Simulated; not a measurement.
# Cd2SeS: what a guessed cell relaxes into, part 4 of 4

Where does this trial cell of Cd2SeS go when cell and atoms are let free?

DFT PBE, scalar-relativistic, plane waves, PAW. Earlier steps stand in the parts before.

**6. Changed: n_extra_bands 32**

input.yaml reads:

```yaml
crystal:
  lattice:
    - [5.1799507657, 0.0, 0.0]
    - [0.0, 5.1799507657, 0.0]
    - [0.0, 0.0, 3.526609195]
  atoms:
    - { symbol: Cd, position: [0.5, 0.0, 0.0] }
    - { symbol: Cd, position: [0.0, 0.5, 0.0] }
    - { symbol: Se, position: [0.0, 0.0, 0.0] }
    - { symbol: S, position: [0.5, 0.5, 0.5] }
basis:
  ecutwfc: 420
kpoints:
  mp_grid: { grid: [10, 10, 14] }
hamiltonian:
  xc: pbe
scf:
  occupations: { method: gaussian, width: 0.1 }
  n_extra_bands: 32
output:
  forces: true
  eigenvalues: true
  stress: true
```

The run is started by

```bash
$ dft run input.yaml --threads 1 --pin off --max-ram 2560MiB --backend cpu --events-out ev --progress --plain --runs-dir out
```

Log, shortened:

```text
Warning: RAYON_NUM_THREADS=1 ignored (pool sized by the plan → 1); use --threads N
scf.n_extra_bands = 32 over 31 filled bands (N_el = 62.0): the run solves 63 bands
[...]
Pseudopotentials: kind: paw
Pseudopotential: Cd, paw, valence charge 20, recommended cutoff 420 eV (normal), Cd.paw
Pseudopotential: Se, paw, valence charge 16, recommended cutoff 420 eV (normal), Se.paw
Pseudopotential: S, paw, valence charge 6, recommended cutoff 420 eV (normal), S.paw
[...]
--- Forces (eV/Å), atoms counted from 1 ---
  atom   1  Cd     0.00000000     0.00000000     0.00000000
  atom   2  Cd     0.00000000     0.00000000     0.00000000
  atom   3  Se     0.00000000     0.00000000     0.00000000
  atom   4  S      0.00000000    -0.00000000     0.00000000
[...]
--- Stress (GPa, compression-positive) ---
        0.032276       0.000000       0.000000
        0.000000       0.032276       0.000000
        0.000000       0.000000       0.003072
  P = ⅓ Tr σ = 0.0225 GPa (0.225 kbar)
--- Band table (eV; the first three rows and the last of 168) ---
[...]
```

Run time: 19 s. Hardware: 1 thread of Intel Xeon 6975P-C (Granite Rapids), shared host; peak memory 0.94 GiB.

```csv
run,ending,energy change,pressure (GPa),gap (eV),force (eV/Å),cycles,time
step 5,converged,0,0.0,0.00,0.00,-,1.7 min
variant,converged,0.0 meV/atom,0.0,0.00,0.00,8,19 s
```

With the changed band count the energy agrees within 0.5 meV/atom.

**7. Outcome**

The summary covers parts 1 to 4. Changes of volume or cell count from the first structure of part 1.

```
                              quantity                                                                      value
symmetry at the end (tolerance 0.05 Å)                                               space group P4/mmm (No. 123)
                     conventional cell  a = 5.180 Å, b = 5.180 Å, c = 3.527 Å, α = 90.00°, β = 90.00°, γ = 90.00°
                                volume                                                              23.66 Å³/atom
              energy over the elements                                                              -0.12 eV/atom
                       gap on the mesh                                                               none (metal)
```

The space group P4/mmm (No. 123) is kept, and the volume per atom shrinks by 12.3 % from the first guess. It lies below the elements, which doesn't yet make it stable: competing phases were not computed in this session. No finished test with a distortion of lower symmetry is shown, so the end may be a saddle point. The final runs have no spin polarisation, so no magnetic state was tried and one may lie lower.
